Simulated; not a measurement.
# Ba2AlO: from a guess to a relaxed structure, part 2 of 3

The task: take a trial cell of Ba2AlO to zero force and stress.

DFT PBE, scalar-relativistic, plane waves, PAW. The steps go on from the part before.

**4. Rough relaxation on the coarse mesh**

The input, input.yaml:

```yaml
crystal:
  lattice:
    - [4.83919515, 0.0, 0.0]
    - [0.0, 4.83919515, 0.0]
    - [0.0, 0.0, 4.92062902]
  atoms:
    - { symbol: Ba, position: [0.5, 0.5, 0.5] }
    - { symbol: Ba, position: [0.0, 0.0, 0.0] }
    - { symbol: Al, position: [0.5, 0.5, 0.0] }
    - { symbol: O, position: [0.0, 0.0, 0.5] }
basis:
  ecutwfc: 420
kpoints:
  mp_grid: { grid: [4, 4, 4] }
hamiltonian:
  xc: pbe
scf:
  occupations: { method: gaussian, width: 0.1 }
  lower_state_search: "off"
output:
  forces: true
  stress: true
  eigenvalues: true
relax:
  adjacent_minimum: "off"
  f_tol: 0.04
  max_steps: 70
  cell: { stress_tol: 0.4 }
```

On the command line:

```console
dft run input.yaml --threads 1 --pin off --max-ram 2560MiB --backend cpu --events-out ev --progress --plain --runs-dir out
```

The program printed:

```text
Warning: RAYON_NUM_THREADS=1 ignored (pool sized by the plan → 1); use --threads N
Engine: dft, x86_64-unknown-linux-gnu
Pseudopotentials: kind: paw
Pseudopotential: Ba, paw, valence charge 10, recommended cutoff 420 eV (normal), Ba.paw
Pseudopotential: Al, paw, valence charge 3, recommended cutoff 420 eV (normal), Al.paw
Pseudopotential: O, paw, valence charge 6, recommended cutoff 420 eV (normal), O.paw
Functional definition: PBE
  parameter kappa = 0.804
  parameter beta = 0.06672455060314922
  exchange = pbe_x(kappa = kappa, mu = beta*pi^2/3)
  correlation = pbe_c(beta = beta)
Crystal: 4 atoms, lattice volume = 115.230 Å³
Basis set: ecut = 420 eV, 2245 PW (Γ), exchange–correlation on 72×72×72 points (8 copies of the dense FFT grid, shifted against one another)
Bands: 19, of which v1, the nominal top of the filled ones, is band 15 counted from 1 (14 counted from 0)
Symmetry: 16 space group operations
Space group: P4/mmm (ITA 123), of the structure as read, at distance tolerance 4.9e-5 Å
k-points: 18 of 64
Non-local potential: Ba, projectors of the file, l = 0: 3, l = 1: 2, l = 2: 2, l = 3: 2
Non-local potential: Al, projectors of the file, l = 0: 2, l = 1: 2, l = 2: 1
Non-local potential: O, projectors of the file, l = 0: 2, l = 1: 2, l = 2: 1
PAW form: soft (Blöchl's): semilocal exchange-correlation on the pseudo side does not see the compensation charge
PAW one-centre angular grid: Ba, 194 points (default); XC on 64 Gauss nodes
PAW one-centre angular grid: Al, 110 points (default); XC on 64 Gauss nodes
PAW one-centre angular grid: O, 110 points (default); XC on 64 Gauss nodes
Initial density: superposition of atomic densities (neutral atoms: chi_scale 0, normalization atom), corrected by the library's trained network
Initial wavefunctions: pseudopotential atomic-orbital guess
Functional: x = pbe(κ = 0.804, μ = 0.2195149727645171), c = pbe(β = 0.06672455060314922)
SCF iter   1: F=—  HF=-13002.007510 eV  |F-HF|=—  |Δ(HF+E_count)|=         —  Δρ=1.69e-2  dr2=6.91e-1  ethr=1.77e-3  ⟨swp⟩=9.1  Hψ=2308  notcnv=0
preconditioner: auto → Resta (q_TF=auto, 2.168 Å⁻¹)  ε∞=3.7  [insulator: Δε(μ)=0.102 eV  Ē_g=10.433 eV  σ=0.100 eV  W_gap=0.53  n_scr=18 (ndim 8)  ℏωp=17.3 eV  f_vac=0.000  D(μ)=2.46/eV (n_scr^D=18)  ε∞_Penn≈3.7]
SCF iter   2: F=—  HF=-13001.978623 eV  |F-HF|=—  |Δ(HF+E_count)|=   2.89e-2  Δρ=4.05e-2  dr2=2.27e0  ethr=1.77e-3  ⟨swp⟩=3.1  Hψ=779  notcnv=0  defer=8  recentre
preconditioner: auto → Kerker (q_TF=auto, 2.168 Å⁻¹)  [metal: Δε(μ)=0.019 eV  Ē_g=10.187 eV  σ=0.100 eV  W_gap=0.11  n_scr=18 (ndim 8)  ℏωp=17.3 eV  f_vac=0.000  D(μ)=4.24/eV (n_scr^D=28)]
SCF iter   3: F=—  HF=-13001.919193 eV  |F-HF|=—  |Δ(HF+E_count)|=   5.94e-2  Δρ=1.14e-2  dr2=3.44e-1  ethr=1.77e-3  ⟨swp⟩=2.5  Hψ=590  notcnv=0  defer=3
SCF iter   4: F=—  HF=-13001.870347 eV  |F-HF|=—  |Δ(HF+E_count)|=   4.88e-2  Δρ=7.30e-3  dr2=1.59e-1  ethr=1.19e-3  ⟨swp⟩=1.8  Hψ=430  notcnv=0  defer=4
SCF iter   5: F=—  HF=-13001.974542 eV  |F-HF|=—  |Δ(HF+E_count)|=   1.04e-1  Δρ=3.68e-2  dr2=2.05e0  ethr=5.48e-4  ⟨swp⟩=2.9  Hψ=602  notcnv=0  defer=9  recentre
SCF iter   6: F=—  HF=-13001.847114 eV  |F-HF|=—  |Δ(HF+E_count)|=   1.27e-1  Δρ=9.45e-3  dr2=1.35e-1  ethr=5.48e-4  ⟨swp⟩=2.1  Hψ=536  notcnv=0  defer=9
SCF iter   7: F=—  HF=-13001.843119 eV  |F-HF|=—  |Δ(HF+E_count)|=   4.00e-3  Δρ=2.83e-3  dr2=1.29e-2  ethr=4.67e-4  ⟨swp⟩=1.1  Hψ=417  notcnv=0  defer=7
SCF iter   8: F=—  HF=-13001.843552 eV  |F-HF|=—  |Δ(HF+E_count)|=   4.34e-4  Δρ=3.54e-3  dr2=1.93e-2  ethr=4.45e-5  ⟨swp⟩=1.0  Hψ=335  notcnv=0  defer=7
SCF iter   9: F=—  HF=-13001.843582 eV  |F-HF|=—  |Δ(HF+E_count)|=   2.97e-5  Δρ=3.49e-3  dr2=1.95e-2  ethr=4.45e-5  ⟨swp⟩=1.0  Hψ=335  notcnv=0  defer=7
SCF iter  10: F=—  HF=-13001.842660 eV  |F-HF|=—  |Δ(HF+E_count)|=   9.22e-4  Δρ=8.60e-4  dr2=1.25e-3  ethr=4.45e-5  ⟨swp⟩=1.0  Hψ=335  notcnv=0  defer=7
SCF iter  11: F=—  HF=-13001.842603 eV  |F-HF|=—  |Δ(HF+E_count)|=   5.71e-5  Δρ=4.97e-5  dr2=3.12e-6  ethr=4.30e-6  ⟨swp⟩=1.0  Hψ=335  notcnv=0  defer=7
SCF iter  12: F=—  HF=-13001.842620 eV  |F-HF|=—  |Δ(HF+E_count)|=   1.71e-5  Δρ=8.00e-6  dr2=1.16e-7  ethr=1.07e-8  ⟨swp⟩=2.1  Hψ=475  notcnv=0  defer=7
SCF iter  13: F=-13001.842620 eV  HF=-13001.842620 eV  |F-HF|=3.94e-8  |Δ(HF+E_count)|=   9.01e-9  Δρ=5.68e-6  dr2=4.84e-8  ethr=3.45e-10  ⟨swp⟩=7.0  Hψ=1699  notcnv=0
SCF 1 converged in 13 iterations: F = -13001.842620 eV  dr2 = 4.84e-8
relax step   1: F+E_penalty+E_count = -13001.84261969 eV  Δ(F+E_penalty+E_count) = +0.000e0 eV  max|allowed force component| = 1.028e-29 eV/Å  Δτ_max = 0.0000 Å  P = +10.537 GPa  Ω = 115.230 Å³  (13 SCF iters, dr2 threshold 1.00e-7 eV, accepted)
Crystal: 4 atoms, lattice volume = 120.900 Å³
Basis set: ecut = 420 eV, 2341 PW (Γ), exchange–correlation on 72×72×72 points (8 copies of the dense FFT grid, shifted against one another)
Initial density: handed on by an earlier stage of this run
Initial wavefunctions: those handed on with the density
iter 1 solved again at ethr=5.14e-4 eV; its pass at ethr=3.10e-3 eV (dr2=1.49e-1 eV) is discarded
SCF iter   1: F=—  HF=-13002.786712 eV  |F-HF|=—  |Δ(HF+E_count)|=         —  Δρ=7.13e-3  dr2=1.50e-1  ethr=5.14e-4  ⟨swp⟩=1.1  Hψ=2508  notcnv=0
preconditioner: auto → Kerker (q_TF=auto, 2.151 Å⁻¹)  [metal: Δε(μ)=0.053 eV  Ē_g=10.199 eV  σ=0.100 eV  W_gap=0.28  n_scr=18 (ndim 8)  ℏωp=16.9 eV  f_vac=0.001  D(μ)=5.83/eV (n_scr^D=56)]
SCF iter   2: F=—  HF=-13002.763118 eV  |F-HF|=—  |Δ(HF+E_count)|=   2.36e-2  Δρ=5.18e-3  dr2=5.23e-2  ethr=5.14e-4  ⟨swp⟩=2.0  Hψ=487  notcnv=0
SCF iter   3: F=—  HF=-13002.753216 eV  |F-HF|=—  |Δ(HF+E_count)|=   9.90e-3  Δρ=2.34e-3  dr2=2.34e-2  ethr=1.80e-4  ⟨swp⟩=1.0  Hψ=486  notcnv=0  defer=1
SCF iter   4: F=—  HF=-13002.747859 eV  |F-HF|=—  |Δ(HF+E_count)|=   5.36e-3  Δρ=3.85e-3  dr2=2.02e-2  ethr=8.06e-5  ⟨swp⟩=2.1  Hψ=489  notcnv=0  defer=1
SCF iter   5: F=—  HF=-13002.747804 eV  |F-HF|=—  |Δ(HF+E_count)|=   5.45e-5  Δρ=2.39e-3  dr2=9.29e-3  ethr=6.98e-5  ⟨swp⟩=1.4  Hψ=343  notcnv=0  defer=2
SCF iter   6: F=—  HF=-13002.747322 eV  |F-HF|=—  |Δ(HF+E_count)|=   4.82e-4  Δρ=1.62e-3  dr2=4.44e-3  ethr=3.20e-5  ⟨swp⟩=1.1  Hψ=364  notcnv=0  defer=3
SCF iter   7: F=—  HF=-13002.746959 eV  |F-HF|=—  |Δ(HF+E_count)|=   3.63e-4  Δρ=3.86e-4  dr2=2.67e-4  ethr=1.53e-5  ⟨swp⟩=1.2  Hψ=337  notcnv=0  defer=3
SCF iter   8: F=—  HF=-13002.746944 eV  |F-HF|=—  |Δ(HF+E_count)|=   1.48e-5  Δρ=6.95e-5  dr2=7.97e-6  ethr=9.20e-7  ⟨swp⟩=1.8  Hψ=458  notcnv=0  defer=7
SCF iter   9: F=-13002.746945 eV  HF=-13002.746945 eV  |F-HF|=8.08e-9  |Δ(HF+E_count)|=   1.10e-7  Δρ=6.01e-6  dr2=4.60e-8  ethr=1.38e-9  ⟨swp⟩=7.6  Hψ=2128  notcnv=0
SCF 2 converged in 9 iterations: F = -13002.746945 eV  dr2 = 4.60e-8
relax step   2: F+E_penalty+E_count = -13002.74694454 eV  Δ(F+E_penalty+E_count) = -9.043e-1 eV  max|allowed force component| = 2.219e-31 eV/Å  Δτ_max = 0.0000 Å  P = +6.185 GPa  Ω = 120.900 Å³  energy of the carried Pulay correction = -4.148e-3 eV  (9 SCF iters, dr2 threshold 4.00e-7 eV, accepted)
Crystal: 4 atoms, lattice volume = 124.335 Å³
Basis set: ecut = 420 eV, 2391 PW (Γ), exchange–correlation on 72×72×72 points (8 copies of the dense FFT grid, shifted against one another)
iter 1 solved again at ethr=1.26e-4 eV; its pass at ethr=3.10e-3 eV (dr2=3.66e-2 eV) is discarded
SCF iter   1: F=—  HF=-13003.341046 eV  |F-HF|=—  |Δ(HF+E_count)|=         —  Δρ=3.40e-3  dr2=3.77e-2  ethr=1.26e-4  ⟨swp⟩=1.8  Hψ=2759  notcnv=0
preconditioner: auto → Kerker (q_TF=auto, 2.141 Å⁻¹)  [metal: Δε(μ)=0.009 eV  Ē_g=10.104 eV  σ=0.100 eV  W_gap=0.05  n_scr=18 (ndim 8)  ℏωp=16.7 eV  f_vac=0.000  D(μ)=4.19/eV (n_scr^D=28)]
SCF iter   2: F=—  HF=-13003.334326 eV  |F-HF|=—  |Δ(HF+E_count)|=   6.72e-3  Δρ=2.34e-3  dr2=1.87e-2  ethr=1.26e-4  ⟨swp⟩=1.2  Hψ=372  notcnv=0
SCF iter   3: F=—  HF=-13003.330548 eV  |F-HF|=—  |Δ(HF+E_count)|=   3.78e-3  Δρ=2.85e-3  dr2=1.23e-2  ethr=6.46e-5  ⟨swp⟩=2.2  Hψ=582  notcnv=0
SCF iter   4: F=—  HF=-13003.328656 eV  |F-HF|=—  |Δ(HF+E_count)|=   1.89e-3  Δρ=7.44e-4  dr2=9.24e-4  ethr=4.25e-5  ⟨swp⟩=2.0  Hψ=475  notcnv=0
SCF iter   5: F=—  HF=-13003.328674 eV  |F-HF|=—  |Δ(HF+E_count)|=   1.80e-5  Δρ=3.27e-4  dr2=2.64e-4  ethr=3.19e-6  ⟨swp⟩=2.0  Hψ=644  notcnv=0
SCF iter   6: F=—  HF=-13003.328690 eV  |F-HF|=—  |Δ(HF+E_count)|=   1.54e-5  Δρ=7.65e-5  dr2=1.65e-5  ethr=9.11e-7  ⟨swp⟩=2.0  Hψ=468  notcnv=0
SCF iter   7: F=—  HF=-13003.328696 eV  |F-HF|=—  |Δ(HF+E_count)|=   5.88e-6  Δρ=2.36e-5  dr2=1.69e-6  ethr=5.70e-8  ⟨swp⟩=2.2  Hψ=569  notcnv=0
SCF iter   8: F=-13003.328696 eV  HF=-13003.328696 eV  |F-HF|=2.43e-8  |Δ(HF+E_count)|=   2.46e-7  Δρ=4.85e-6  dr2=6.54e-8  ethr=1.38e-9  ⟨swp⟩=9.2  Hψ=2141  notcnv=0
SCF 3 converged in 8 iterations: F = -13003.328696 eV  dr2 = 6.54e-8
relax step   3: F+E_penalty+E_count = -13003.32869578 eV  Δ(F+E_penalty+E_count) = -5.818e-1 eV  max|allowed force component| = 9.491e-30 eV/Å  Δτ_max = 0.0000 Å  P = +2.961 GPa  Ω = 124.335 Å³  energy of the carried Pulay correction = -6.749e-3 eV  (8 SCF iters, dr2 threshold 4.00e-7 eV, accepted)
[... from here on, the SCF cycles and remarks between the steps are left out ...]
relax step   4: F+E_penalty+E_count = -13003.63893125 eV  Δ(F+E_penalty+E_count) = -3.102e-1 eV  max|allowed force component| = 1.874e-29 eV/Å  Δτ_max = 0.0000 Å  P = +1.159 GPa  Ω = 124.359 Å³  energy of the carried Pulay correction = -7.188e-3 eV  (8 SCF iters, dr2 threshold 4.00e-7 eV, accepted)
relax step   5: F+E_penalty+E_count = -13003.71202684 eV  Δ(F+E_penalty+E_count) = -7.310e-2 eV  max|allowed force component| = 4.832e-30 eV/Å  Δτ_max = 0.0000 Å  P = +0.553 GPa  Ω = 123.718 Å³  energy of the carried Pulay correction = -7.067e-3 eV  (7 SCF iters, dr2 threshold 4.00e-7 eV, accepted)
relax step   6: F+E_penalty+E_count = -13003.71787010 eV  Δ(F+E_penalty+E_count) = -5.843e-3 eV  max|allowed force component| = 5.941e-30 eV/Å  Δτ_max = 0.0000 Å  P = -0.009 GPa  Ω = 125.126 Å³  energy of the carried Pulay correction = -8.075e-3 eV  (6 SCF iters, dr2 threshold 4.00e-7 eV, accepted)
relax step   7: F+E_penalty+E_count = -13003.79308151 eV  Δ(F+E_penalty+E_count) = -7.521e-2 eV  max|allowed force component| = 4.635e-30 eV/Å  Δτ_max = 0.0000 Å  P = +0.603 GPa  Ω = 125.126 Å³  stress off target by 1.60e0 GPa  SCF on the basis re-selected at this cell (its energy is not comparable with the rows above)  (7 SCF iters)
relax step   8: F+E_penalty+E_count = -13003.80521230 eV  Δ(F+E_penalty+E_count) = -1.213e-2 eV  max|allowed force component| = 1.972e-31 eV/Å  Δτ_max = 0.0000 Å  P = +0.152 GPa  Ω = 126.806 Å³  energy of the carried Pulay correction = -1.212e-3 eV  (6 SCF iters, dr2 threshold 4.00e-7 eV, accepted)
relax step   9: F+E_penalty+E_count = -13003.81894164 eV  Δ(F+E_penalty+E_count) = -1.373e-2 eV  max|allowed force component| = 4.782e-30 eV/Å  Δτ_max = 0.0000 Å  P = -0.012 GPa  Ω = 127.510 Å³  energy of the carried Pulay correction = -1.806e-3 eV  (6 SCF iters, dr2 threshold 4.00e-7 eV, accepted)
relax step  10: F+E_penalty+E_count = -13003.84667217 eV  Δ(F+E_penalty+E_count) = -2.773e-2 eV  max|allowed force component| = 3.575e-30 eV/Å  Δτ_max = 0.0000 Å  P = -0.149 GPa  Ω = 127.727 Å³  energy of the carried Pulay correction = -2.062e-3 eV  (6 SCF iters, dr2 threshold 4.00e-7 eV, accepted)
relax step  11: F+E_penalty+E_count = -13003.88494379 eV  Δ(F+E_penalty+E_count) = -3.827e-2 eV  max|allowed force component| = 1.159e-30 eV/Å  Δτ_max = 0.0000 Å  P = -0.075 GPa  Ω = 126.784 Å³  energy of the carried Pulay correction = -1.517e-3 eV  (6 SCF iters, dr2 threshold 4.00e-7 eV, accepted)
Basis set: ecut = 420 eV, 2469 PW (Γ), exchange–correlation on 60×60×90 points (8 copies of the dense FFT grid, shifted against one another)
iter 1 solved again at ethr=8.71e-7 eV; its pass at ethr=3.10e-3 eV (dr2=2.53e-4 eV) is discarded
SCF iter   1: F=—  HF=-13003.896181 eV  |F-HF|=—  |Δ(HF+E_count)|=         —  Δρ=4.75e-4  dr2=5.40e-5  ethr=8.71e-7  ⟨swp⟩=3.4  Hψ=3017  notcnv=0
preconditioner: auto → Kerker (q_TF=auto, 2.134 Å⁻¹)  [metal: Δε(μ)=0.026 eV  Ē_g=10.028 eV  σ=0.100 eV  W_gap=0.14  n_scr=20 (ndim 8)  ℏωp=16.5 eV  f_vac=0.000  D(μ)=5.06/eV (n_scr^D=36)]
SCF iter   2: F=—  HF=-13003.896362 eV  |F-HF|=—  |Δ(HF+E_count)|=   1.81e-4  Δρ=2.28e-4  dr2=8.55e-6  ethr=1.86e-7  ⟨swp⟩=2.0  Hψ=547  notcnv=0
SCF iter   3: F=—  HF=-13003.896429 eV  |F-HF|=—  |Δ(HF+E_count)|=   6.66e-5  Δρ=4.91e-5  dr2=8.20e-7  ethr=2.95e-8  ⟨swp⟩=2.0  Hψ=555  notcnv=0
SCF iter   4: F=—  HF=-13003.896433 eV  |F-HF|=—  |Δ(HF+E_count)|=   4.25e-6  Δρ=5.86e-6  dr2=2.03e-7  ethr=2.83e-9  ⟨swp⟩=2.0  Hψ=563  notcnv=0
SCF iter   5: F=—  HF=-13003.896433 eV  |F-HF|=—  |Δ(HF+E_count)|=   3.28e-8  Δρ=2.05e-6  dr2=1.63e-8  ethr=7.01e-10  ⟨swp⟩=2.1  Hψ=464  notcnv=0
SCF iter   6: F=-13003.896433 eV  HF=-13003.896433 eV  |F-HF|=2.91e-11  |Δ(HF+E_count)|=   1.26e-9  Δρ=3.25e-7  dr2=1.38e-10  ethr=8.83e-12  ⟨swp⟩=5.7  Hψ=1532  notcnv=0
SCF 12 converged in 6 iterations: F = -13003.896433 eV  dr2 = 1.38e-10
relax step  12: F+E_penalty+E_count = -13003.89643282 eV  Δ(F+E_penalty+E_count) = -1.149e-2 eV  max|allowed force component| = 3.525e-30 eV/Å  Δτ_max = 0.0000 Å  P = +0.023 GPa  Ω = 126.784 Å³  stress off target by 1.77e-1 GPa  SCF on the basis re-selected at this cell (its energy is not comparable with the rows above)  (6 SCF iters)
basis re-selected at this cell: Δ(F+E_penalty+E_count) = -1.149e-2 eV, ΔP = +0.098 GPa vs the last step (what re-selecting the basis moved, of the pressure what is left beyond the Pulay correction that the steps carried, after the strain that the cell walked since its last selection, with what the two solves' SCF thresholds leave and, on support functions, any second-order correction that the steps lacked; it is no measure of the basis error at this ecutwfc). The dense FFT grid was sized anew with the basis: this SCF ran on 30×30×45 points, the steps before it on 32×32×40, so part of this shift can come from that change (see relax.cell in the input reference). This SCF's stress stands 1.77e-1 GPa from its target on what of the cell is left free (relax.cell.stress_tol is 4.00e-1 GPa) and its largest allowed force component is 3.53e-30 eV/Å (relax.f_tol is 4.00e-2 eV/Å): within both
SCF converged after 6 iterations
Free energy (F): -13003.896433 eV
Harris-Foulkes:  -13003.896433 eV  (|F-HF|=2.91e-11)
Internal energy: -13003.871152 eV  (E = F + TS)
E sigma→0 (E₀):  -13003.883792 eV
Entropy (-TS):   -0.025281 eV (-6.320 meV/atom)
Fermi energy:    6.424474 eV
--- Per-component energies (eV) ---
  E_band       = -121.889692
  E_kinetic    = 528.219315
  E_local      = -1065.393382  (includes V_loc(G=0)·N_el)
  E_nonlocal   = 174.397657
  E_hartree    = 371.175505
  E_xc         = -447.750796
  E_vxc        = -391.678242  (∫ρ·V_xc dr)
  E_paw        = -11076.246633  (= ΣΔE_a)
  E_vpaw       = -109.788347  (= ΣTr[D̂ρ^β])
  E_aug_tail   = 0.002315  (compensation charges beyond the density's cutoff)
  E_ewald      = -1488.275132
  E_smearing   = -0.025281  (= −TS)
  E_closure    = 0.000000  (closes the sum)
  Σ components = -13003.896433   (vs F -13003.896433, Δ=0.00e0)
--- Forces (eV/Å), atoms counted from 1 ---
  atom   1  Ba     0.00000000     0.00000000     0.00000000
  atom   2  Ba     0.00000000     0.00000000     0.00000000
  atom   3  Al     0.00000000     0.00000000     0.00000000
  atom   4  O      0.00000000    -0.00000000     0.00000000
  max |Σ_I F_I| component: 4.83e-30 eV/Å
--- Stress (GPa, compression-positive) ---
       -0.053610       0.000000       0.000000
        0.000000      -0.053610       0.000000
        0.000000       0.000000       0.176740
  P = ⅓ Tr σ = 0.0232 GPa (0.232 kbar)
--- Band table (eV; the first three rows and the last of 18) ---
  k-point 0: bands = ["-21.0202", "-20.9327", "-8.6705", "-6.5547", "-6.3231", "-6.3231", "-5.9999", "-5.9209", "-5.9209", "1.1118", "5.5846", "5.7682", "5.7682", "6.7358", "7.5507", "8.5360", "8.7048", "8.7048", "9.0345"]
  k-point 1: bands = ["-21.0152", "-20.9375", "-8.6942", "-6.5019", "-6.3139", "-6.3139", "-6.0294", "-5.9312", "-5.9312", "1.3374", "5.3611", "5.7470", "5.7470", "6.4028", "6.8135", "8.3685", "8.3685", "9.0554", "9.1302"]
  k-point 2: bands = ["-21.0096", "-20.9430", "-8.7170", "-6.4466", "-6.3041", "-6.3041", "-6.0617", "-5.9419", "-5.9419", "1.6036", "5.1726", "5.6362", "5.7267", "5.7267", "6.9050", "8.2144", "8.2144", "8.7664", "9.4353"]
  k-point 17: bands = ["-20.9700", "-20.9127", "-8.7145", "-6.6223", "-6.6223", "-6.3835", "-6.1718", "-6.1718", "-5.9874", "2.1557", "5.2702", "5.5489", "5.5489", "6.2704", "6.8956", "6.8956", "8.4148", "8.4148", "10.7075"]
--- Relaxed structure (10 steps of the walk, 10 accepted, 2 SCFs on fresh bases) ---
  F+E_penalty+E_count = -13003.89643282 eV   max|allowed force component| = 3.525e-30 eV/Å   (the final SCF, on the basis selected at the relaxed cell)
  cell:  # Å, volume = 126.7844 Å³
    - [4.43026786945143, 1.1970290050335572e-33, 0.0]
    - [1.1970290050335572e-33, 4.43026786945143, 0.0]
    - [0.0, 0.0, 6.459602786189573]
  atoms:
    - { symbol: Ba, position: [0.5, 0.5, 0.5] }
    - { symbol: Ba, position: [-1.8505909561962819e-34, -8.892063094490278e-36, 0.0] }
    - { symbol: Al, position: [0.5, 0.5, 0.0] }
    - { symbol: O, position: [-8.301516728145035e-35, 1.3730857501707769e-35, 0.5] }
```

Run time: 87 s. Hardware: 1 thread of Intel Xeon at 2.50GHz (Skylake/Cascade Lake), shared host; peak memory 0.41 GiB.

Step by step:

| step | energy from step 1 (eV/cell) | largest force component (eV/Å) | pressure (GPa) | volume (Å³) |
| --- | --- | --- | --- | --- |
| 1 | 0.0000 | 0.0000 | 10.54 | 115.23 |
| 2 | -0.9043 | 0.0000 | 6.19 | 120.90 |
| 3 | -1.4861 | 0.0000 | 2.96 | 124.34 |
| 4 | -1.7963 | 0.0000 | 1.16 | 124.36 |
| 5 | -1.8694 | 0.0000 | 0.55 | 123.72 |
| 6 | -1.8753 | 0.0000 | -0.01 | 125.13 |
| 7 | -1.9505 | 0.0000 | 0.60 | 125.13 |
| 8 | -1.9626 | 0.0000 | 0.15 | 126.81 |
| 9 | -1.9763 | 0.0000 | -0.01 | 127.51 |
| 10 | -2.0041 | 0.0000 | -0.15 | 127.73 |
| 11 | -2.0423 | 0.0000 | -0.08 | 126.78 |
| 12 | -2.0538 | 0.0000 | 0.02 | 126.78 |

Step 1 is the start. Steps 7, 12 each repeat the geometry before them on a plane-wave basis chosen anew, so the energy can jump there without any move.

|  | before | after | change |
| --- | --- | --- | --- |
| a (Å) | 4.839 | 4.430 | -8.5 % |
| b (Å) | 4.839 | 4.430 | -8.5 % |
| c (Å) | 4.921 | 6.460 | +31.3 % |
| volume (Å³/atom) | 28.81 | 31.70 | +10.0 % |
| shortest distance (Å) | 2.460 | 3.133 | +27.3 % |
| space group (0.01 Å) | P4/mmm | P4/mmm | same |

Forces and stress were held to the start's 16 operations: a distortion of lower symmetry was not tested.

**5. Spin check on a coarse mesh**

The input, input.yaml:

```yaml
crystal:
  lattice:
    - [4.4302678695, 0.0, 0.0]
    - [0.0, 4.4302678695, 0.0]
    - [0.0, 0.0, 6.4596027862]
  atoms:
    - { symbol: Ba, position: [0.5, 0.5, 0.5] }
    - { symbol: Ba, position: [0.0, 0.0, 0.0] }
    - { symbol: Al, position: [0.5, 0.5, 0.0] }
    - { symbol: O, position: [0.0, 0.0, 0.5], spin: 1.0 }
basis:
  ecutwfc: 420
kpoints:
  mp_grid: { grid: [4, 4, 4] }
hamiltonian:
  xc: pbe
scf:
  occupations: { method: gaussian, width: 0.1 }
  lower_state_search: "off"
output:
  forces: true
  stress: true
  eigenvalues: true
  populations: true
magnetization:
  spin_polarized: true
```

On the command line:

```console
dft run input.yaml --threads 1 --pin off --max-ram 2560MiB --backend cpu --events-out ev --progress --plain --runs-dir out
```

The program printed, shortened:

```text
[...]
SCF converged after 16 iterations
Magnetization: 0.4258 μB (14.7129 up, 14.2871 down)
Absolute magnetization: 0.4304 μB (∫|ρ↑−ρ↓|, with the PAW one-centre terms)
Spin contamination: 0.0029 ħ² per cell (⟨S²⟩ above its minimum at these occupations)
[...]
  k-point 0 ↑: bands = ["-21.0207", "-20.9495", "-8.6822", "-6.5905", "-6.3225", "-6.3225", "-6.0131", "-5.9360", "-5.9360", "1.0197", "5.5757", "5.7539", "5.7539", "6.7248", "7.3887", "8.5172", "8.6418", "8.6418", "8.9649"]
[...]
--- Löwdin populations: 4 sites ---
  site symbol       q [e]    m [muB]
     0     Ba      8.3106     0.0243
     1     Ba      8.2759     0.0033
     2     Al      4.4055     0.3282
     3      O      7.2243     0.0250
  spilling = 0.027022 (of n_electrons = 29.000000)
```

Run time: 22 s. Hardware: 1 thread of Intel Xeon at 2.50GHz (Skylake/Cascade Lake), shared host; peak memory 0.43 GiB.

Per atom:

```csv
atom,moment in the atom's sphere (μB),Löwdin electrons
Ba1,0.04,8.31
Ba2,0.02,8.28
Al3,0.13,4.41
O4,0.02,7.22
```

The Löwdin counts miss 0.78 of the 29 electrons, which the atomic orbitals do not span, so they are no charges.

The same cell is solved with trial moments on O. The largest site moment that stays is 0.13 μB and the cell's total 0.43 μB. The workflow keeps spin only above 0.25 μB on a site, so the next run goes without spin, although a moment survived, so a magnetic state may lie a little lower.

(Part 2 of 3 ends here.)
